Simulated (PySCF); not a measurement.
**NEVPT2(7,7)/cc-pVDZ run of SiNH3OF (SMILES N[Si](O)F)**

What is the vertical doublet–quartet gap of SiNH3OF at NEVPT2(7,7)/cc-pVDZ? 

The calculation is run with PySCF 2.14.0.

4 further runs of the same task are left out: 1 that didn't finish, 3 set aside as unsound or not needed.

## Step 1: The system as given

SiNH3OF: 7 atoms, total charge 0, spin state doublet. SMILES: `N[Si](O)F`. The shape is that of a PBE0-D4/def2-TZVP optimisation. This is one conformer, not always the lowest.

Bond lengths: N1–Si2 1.703 Å, Si2–O3 1.641 Å, Si2–F4 1.603 Å, N1–H5 1.007 Å, N1–H6 1.007 Å, O3–H7 0.959 Å. Angles: N1–Si2–O3 105.6°, N1–Si2–F4 105.8°, O3–Si2–F4 112.4°, Si2–N1–H5 119.8°, Si2–N1–H6 120.1°, Si2–O3–H7 116.5°, H5–N1–H6 112.0°.

## Step 2: The energy at NEVPT2(7,7)/cc-pVDZ

Contents of start.xyz:

```xyz
7

N     -0.466100     1.085300    -0.071800
Si     0.030000    -0.446900     0.480400
O      1.137400    -0.972600    -0.610500
F     -1.291300    -1.355100     0.497600
H      0.224000     1.777900    -0.314600
H     -1.310200     1.502200     0.286400
H      1.737400    -1.658800    -0.313200
```

Contents of calc.py:

```python
import numpy
from pyscf import gto, scf, mp, mcscf, mrpt

system = gto.Mole()
system.atom = 'start.xyz'
system.basis = 'cc-pvdz'
system.spin = 1
system.max_memory = 1860
system.verbose = 3
system.build()

myscf = system.ROHF()
myscf.conv_tol = 1e-10
myscf.kernel()
if not myscf.converged:
    myscf = myscf.newton().run(myscf.mo_coeff, myscf.mo_occ)

pt = mp.MP2(scf.addons.convert_to_uhf(myscf)).run()
noons, natorbs = mcscf.addons.make_natural_orbitals(pt)
print('natural occupations', numpy.round(noons[:40], 4))
cas = mcscf.CASSCF(myscf, 7, 7)
cas.fix_spin_(ss=0.75)
cas.natorb = True
cas.kernel(natorbs)
e_pt2 = mrpt.NEVPT(cas).kernel()
energy = cas.e_tot + e_pt2
print('Final energy', energy)
```

Run with:

```
$ OMP_NUM_THREADS=1 python calc.py
```

The program printed:

```text
converged SCF energy = -519.525845868379
E(UMP2) = -520.16110685136  E_corr = -0.635260982980906
E(SCS-UMP2) = -520.140856209504  E_corr = -0.615010341125124
natural occupations [2.     1.9999 1.9999 1.9999 1.9998 1.9996 1.9995 1.9995 1.9898 1.9866
 1.9835 1.9753 1.9748 1.9734 1.9688 1.9681 1.9666 1.9664 1.9643 1.9629
 1.0003 0.0311 0.0261 0.0245 0.0219 0.0197 0.0185 0.0179 0.0177 0.0158
 0.0142 0.0104 0.009  0.0075 0.0071 0.0069 0.0062 0.006  0.0055 0.0053]
CASSCF energy = -519.614920181099
CASCI E = -519.614920181099  E(CI) = -15.4038764901233  S^2 = 0.7500000
Sr    (-1)',   E = -0.00836105664154
Si    (+1)',   E = -0.00086012553370
Sijrs (0)  ,   E = -0.38257267948055
Sijr  (+1) ,   E = -0.01985897401714
Srsi  (-1) ,   E = -0.03068244845401
Srs   (-2) ,   E = -0.04670100710574
Sij   (+2) ,   E = -0.00138494422514
Sir   (0)' ,   E = -0.03928448075157
Nevpt2 Energy = -0.529705716209401
Final energy -520.1446258973084
```

Run time: 20 s. Hardware: 1 thread of Arm Neoverse V1, shared host; peak memory 0.24 GiB.

## Step 3: The quartet, same level

Contents of mol.xyz:

```xyz
7

N     -0.466100     1.085300    -0.071800
Si     0.030000    -0.446900     0.480400
O      1.137400    -0.972600    -0.610500
F     -1.291300    -1.355100     0.497600
H      0.224000     1.777900    -0.314600
H     -1.310200     1.502200     0.286400
H      1.737400    -1.658800    -0.313200
```

Contents of job.py:

```python
import numpy
from pyscf import gto, scf, mp, mcscf, mrpt

system = gto.M(
    atom='mol.xyz',
    max_memory=1860,
    spin=3,
    basis='cc-pvdz',
    verbose=3,
)

myscf = system.ROHF()
myscf.conv_tol = 1e-10
myscf.kernel()
if not myscf.converged:
    myscf = myscf.newton().run(myscf.mo_coeff, myscf.mo_occ)

pt = mp.MP2(scf.addons.convert_to_uhf(myscf)).run()
noons, natorbs = mcscf.addons.make_natural_orbitals(pt)
print('natural occupations', numpy.round(noons[:40], 4))
cas = mcscf.CASSCF(myscf, 7, 7)
cas.fix_spin_(ss=3.75)
cas.natorb = True
cas.kernel(natorbs)
e_pt2 = mrpt.NEVPT(cas).kernel()
e_final = cas.e_tot + e_pt2
print(f'total energy: {e_final:.8f} hartree')
```

Run with:

```
$ OMP_NUM_THREADS=1 python job.py
```

The program printed:

```text
converged SCF energy = -519.269050294931
E(UMP2) = -519.876287124926  E_corr = -0.607236829995737
E(SCS-UMP2) = -519.854248179179  E_corr = -0.585197884248438
natural occupations [2.     1.9999 1.9999 1.9999 1.9998 1.9996 1.9995 1.9995 1.9898 1.9865
 1.9842 1.9751 1.9746 1.9734 1.9696 1.9678 1.9675 1.9663 1.9644 0.9998
 0.9925 0.9919 0.0307 0.0254 0.0249 0.0214 0.0199 0.0184 0.0164 0.0145
 0.0111 0.0101 0.0091 0.0077 0.0074 0.0068 0.0057 0.0054 0.0052 0.0048]
CASSCF energy = -519.317080420503
CASCI E = -519.317080420503  E(CI) = -11.4113679689376  S^2 = 3.7500000
Sr    (-1)',   E = -0.00562275760670
Si    (+1)',   E = -0.00102391456288
Sijrs (0)  ,   E = -0.32968485179875
Sijr  (+1) ,   E = -0.02873730511827
Srsi  (-1) ,   E = -0.09505709666411
Srs   (-2) ,   E = -0.02519959812616
Sij   (+2) ,   E = -0.00120971138437
Sir   (0)' ,   E = -0.06613478943045
Nevpt2 Energy = -0.552670024691705
total energy: -519.86975045 hartree
```

It took 24 s on 1 thread of Arm Neoverse V1, shared host; peak memory 0.24 GiB.

## Step 4: What came out

At NEVPT2(7,7)/cc-pVDZ:

```
                                        quantity          value
                           doublet: total energy  -520.14463 Eh
   doublet: dipole moment (Hartree–Fock density)         2.54 D
                           quartet: total energy  -519.86975 Eh
   quartet: dipole moment (Hartree–Fock density)         3.31 D
vertical energy of the quartet above the doublet       7.480 eV
```

**Reading.** At this shape the quartet lies 7.48 eV (172 kcal/mol) above the doublet.
